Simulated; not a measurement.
# SnHSCl2F: geometry optimisation

Method: RHF/def2-SVPD; program: unnamed code.

## (1) Where the work starts

6 atoms, charge 0, spin multiplicity 1.

Atoms are counted from 1 here; the program's logs count them from 0.

Bond lengths: F1–Sn2 1.964 Å, Sn2–S3 2.411 Å, Sn2–Cl4 2.350 Å, Sn2–Cl5 2.357 Å, S3–H6 1.368 Å. Angles: F1–Sn2–S3 110.7°, F1–Sn2–Cl4 107.1°, F1–Sn2–Cl5 104.0°, S3–Sn2–Cl4 109.9°, S3–Sn2–Cl5 114.0°, Cl4–Sn2–Cl5 110.8°, Sn2–S3–H6 91.1°.

Coordinates:

```
F    -1.8758    0.4198    0.7693
Sn   -0.3120   -0.0422   -0.3256
S     1.4355   -0.9863    1.0405
Cl   -1.0240   -1.6208   -1.9146
Cl    0.2749    1.9889   -1.3675
H     1.5435    0.1768    1.7517
```

## (2) Relaxation

input.yaml reads:

```yaml
crystal:
  periodic: [false, false, false]
  atoms:
    - { symbol: F, position_ang: [-1.875812, 0.419763, 0.769328] }
    - { symbol: Sn, position_ang: [-0.311983, -0.042209, -0.325602] }
    - { symbol: S, position_ang: [1.435481, -0.986342, 1.040534] }
    - { symbol: Cl, position_ang: [-1.023966, -1.620778, -1.914612] }
    - { symbol: Cl, position_ang: [0.274896, 1.988879, -1.36751] }
    - { symbol: H, position_ang: [1.543483, 0.176787, 1.751662] }
basis:
  gaussian: { orbitals: def2-SVPD }
hamiltonian:
  xc: hf
output:
  forces: true
relax:
  f_tol: 0.003
  max_steps: 120
```

Launch:

```console
$ dft run input.yaml --threads 1 --pin off --max-ram 2560MiB --backend cpu --events-out ev --progress --plain --runs-dir out
```

**Question.** How long does this run take on 1 thread of Arm Neoverse V2, shared host, and how much memory does it need?

About 87 s, with a peak of 0.41 GiB.
